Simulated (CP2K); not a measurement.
**C2H8B2S (SMILES BSB(C)C): GFN2-xTB**

Aim: the energy difference between two shapes of C2H8B2S at GFN2-xTB, from 2 runs. 

The results are computed with CP2K 2026.2.

2 further runs of the same task are left out: 1 that didn't finish, 1 set aside as unsound or not needed.

**1. The molecule**

C2H8B2S: 13 atoms, total charge 0, spin state singlet. SMILES: `BSB(C)C`. The shape is that of a GFN2-xTB optimisation.

Bond lengths: B1–S2 1.760 Å, S2–B3 1.825 Å, B3–C4 1.576 Å, B3–C5 1.573 Å, B1–H6 1.168 Å, B1–H7 1.168 Å, C4–H8 1.087 Å, C4–H9 1.089 Å, C4–H10 1.090 Å, C5–H11 1.091 Å, C5–H12 1.090 Å, C5–H13 1.087 Å. Some angles: B1–S2–B3 109.3°, S2–B3–C4 115.7°, S2–B3–C5 123.8°, C4–B3–C5 120.4°, S2–B1–H6 116.5°, S2–B1–H7 122.1°, B3–C4–H8 113.8°, B3–C4–H9 111.5°, B3–C4–H10 110.2°, B3–C5–H11 108.8°.

**2. The energy at GFN2-xTB**

File mol.inp:

```
&GLOBAL
    PROJECT mol
    RUN_TYPE ENERGY
    PRINT_LEVEL MEDIUM
&END GLOBAL
&FORCE_EVAL
    METHOD QUICKSTEP
    &DFT
        CHARGE 0
        MULTIPLICITY 1
        &QS
            METHOD XTB
            EPS_DEFAULT 1.0E-10
            &XTB
                GFN_TYPE TBLITE
                &TBLITE
                    METHOD GFN2
                &END TBLITE
                CHECK_ATOMIC_CHARGES F
            &END XTB
        &END QS
        # cluster boundary conditions
        &POISSON
            PERIODIC NONE
            POISSON_SOLVER ANALYTIC
        &END POISSON
        # self-consistent field
        &SCF
            SCF_GUESS ATOMIC
            EPS_SCF 1.0E-06
            MAX_SCF 150
            ADDED_MOS 4
            &DIAGONALIZATION
                ALGORITHM STANDARD
            &END DIAGONALIZATION
            &MIXING
                METHOD DIRECT_P_MIXING
                ALPHA 0.4
            &END MIXING
            &SMEAR ON
                METHOD FERMI_DIRAC
                ELECTRONIC_TEMPERATURE [K] 300
            &END SMEAR
        &END SCF
        &PRINT
            &MOMENTS
                PERIODIC F
                REFERENCE COM
                MAX_MOMENT 1
            &END MOMENTS
            &MO ON
                ENERGIES T
                OCCUPATION_NUMBERS T
                NDIGITS 6
                &EACH
                    QS_SCF 0
                &END EACH
                ADD_LAST NUMERIC
            &END MO
            &HIRSHFELD OFF
            &END HIRSHFELD
        &END PRINT
    &END DFT
    # structure
    &SUBSYS
        # vacuum box
        &CELL
            ABC [angstrom] 11 13.2 12.6
            PERIODIC NONE
        &END CELL
        &COORD
            B      0.781400     2.231770    -1.022100
            S      0.517230     1.535210     0.572530
            B     -0.078480    -0.180350     0.390600
            C     -0.811760    -0.785890     1.647290
            C      0.177120    -1.064330    -0.885300
            H      1.205430     3.319490    -1.051090
            H      0.500780     1.662720    -2.002400
            H     -0.979800    -1.857830     1.583290
            H     -0.264600    -0.580640     2.565650
            H     -1.785010    -0.312900     1.778620
            H      0.894460    -1.847280    -0.633500
            H     -0.729620    -1.583470    -1.194850
            H      0.572850    -0.536510    -1.748740
        &END COORD
        &TOPOLOGY
            &CENTER_COORDINATES
            &END CENTER_COORDINATES
        &END TOPOLOGY
    &END SUBSYS
&END FORCE_EVAL
```

Started as:

```console
$ OMP_NUM_THREADS=1 cp2k.psmp -i mol.inp > mol.out 2>&1
```

Log, cut to the lines that bear on the results:

```text
CP2K| version string:                                       CP2K version 2026.2
[...]
 GLOBAL| Method name                                                        CP2K
[...]
 GLOBAL| Run type                                                         ENERGY
[...]
                             - Atoms:                                         13
[...]
                             - Spherical basis functions:                     33
[...]
 Number of electrons:                                                         28
[...]
  *** SCF run converged in    17 steps ***
[...]
  Fermi energy:                                                -0.29487516389998
[...]
 TB_DIPOLE| Moment [Debye]         -0.48810114      -1.37030723      -0.09696055
 TB_DIPOLE| Derivative [a.u.]       0.00000000       0.00000000       0.00000000
[...]
 ENERGY| Total FORCE_EVAL ( QS ) energy [hartree]            -14.098653303425746
[...]
```

Run time: 0.24 s. Hardware: 1 thread of Arm Neoverse V2, shared host.

**3. The distorted shape**

File gas.inp:

```
&GLOBAL
  PROJECT gas
  RUN_TYPE ENERGY
  PRINT_LEVEL MEDIUM
&END GLOBAL

&FORCE_EVAL
  METHOD Quickstep
  &DFT
    CHARGE 0
    MULTIPLICITY 1
    ! Quickstep
    &QS
      METHOD XTB
      EPS_DEFAULT 1.0E-10
      &XTB
        GFN_TYPE TBLITE
        &TBLITE
          METHOD GFN2
        &END TBLITE
        CHECK_ATOMIC_CHARGES F
      &END XTB
    &END QS
    ! cluster boundary conditions
    &POISSON
      PERIODIC NONE
      POISSON_SOLVER ANALYTIC
    &END POISSON
    ! SCF settings
    &SCF
      SCF_GUESS ATOMIC
      EPS_SCF 1.0E-06
      MAX_SCF 150
      ADDED_MOS 4
      &DIAGONALIZATION
        ALGORITHM STANDARD
      &END DIAGONALIZATION
      &MIXING
        METHOD DIRECT_P_MIXING
        ALPHA 0.4
      &END MIXING
      &SMEAR ON
        METHOD FERMI_DIRAC
        ELECTRONIC_TEMPERATURE [K] 300
      &END SMEAR
    &END SCF
    &PRINT
      &MOMENTS
        PERIODIC F
        REFERENCE COM
        MAX_MOMENT 1
      &END MOMENTS
      &MO ON
        ENERGIES T
        OCCUPATION_NUMBERS T
        NDIGITS 6
        &EACH
          QS_SCF 0
        &END EACH
        ADD_LAST NUMERIC
      &END MO
      &HIRSHFELD OFF
      &END HIRSHFELD
    &END PRINT
  &END DFT
  ! atoms, cell and kinds
  &SUBSYS
    ! box in angstrom
    &CELL
      ABC [angstrom] 10.9 13.1 12.6
      PERIODIC NONE
    &END CELL
    &COORD
      B      0.641090     2.198358    -0.996144
      S      0.469846     1.531271     0.588497
      B     -0.129379    -0.159988     0.263197
      C     -0.757239    -0.786183     1.593499
      C      0.300711    -0.955559    -0.985591
      H      1.085448     3.288846    -1.067853
      H      0.593011     1.708239    -1.989645
      H     -0.943274    -1.790444     1.452220
      H     -0.347920    -0.624463     2.583391
      H     -1.793195    -0.187430     1.597535
      H      0.791766    -1.854115    -0.691344
      H     -0.836619    -1.528283    -1.199739
      H      0.578583    -0.421740    -1.759272
    &END COORD
    &TOPOLOGY
      &CENTER_COORDINATES
      &END CENTER_COORDINATES
    &END TOPOLOGY
  &END SUBSYS
&END FORCE_EVAL
```

Started as:

```console
$ OMP_NUM_THREADS=1 cp2k.psmp -i gas.inp > gas.out 2>&1
```

Log, cut to the lines that bear on the results:

```text
CP2K| version string:                                       CP2K version 2026.2
[...]
 GLOBAL| Method name                                                        CP2K
[...]
 GLOBAL| Run type                                                         ENERGY
[...]
                             - Atoms:                                         13
[...]
                             - Spherical basis functions:                     33
[...]
 Number of electrons:                                                         28
[...]
  *** SCF run converged in    16 steps ***
[...]
  Fermi energy:                                                -0.28870742514438
[...]
 TB_DIPOLE| Moment [Debye]         -0.59912286      -1.76282166      -0.33714183
 TB_DIPOLE| Derivative [a.u.]       0.00000000       0.00000000       0.00000000
[...]
 ENERGY| Total FORCE_EVAL ( QS ) energy [hartree]            -14.047916838123605
[...]
```

Wall time 0.24 s (1 thread of Arm Neoverse V2, shared host).

**4. Results**

At GFN2-xTB:

```
                                                  quantity         value
                                 first shape: total energy  -14.09865 Eh
    first shape: dipole moment (from atomic charges alone)        1.46 D
                                  first shape: HOMO energy     -10.72 eV
                                  first shape: LUMO energy      -7.13 eV
                                first shape: HOMO–LUMO gap       3.59 eV
                             distorted shape: total energy  -14.04792 Eh
distorted shape: dipole moment (from atomic charges alone)        1.89 D
                              distorted shape: HOMO energy     -10.63 eV
                              distorted shape: LUMO energy      -6.96 eV
                            distorted shape: HOMO–LUMO gap       3.67 eV
                    energy change with the atoms displaced      1.381 eV
```

What this shows: With the atoms displaced the energy rises by 1.38 eV (133 kJ/mol). The dipole (first shape) comes from point charges on the atoms alone, without atomic dipoles, so it is partial. The dipole (distorted shape) comes from point charges on the atoms alone, without atomic dipoles, so it is partial.
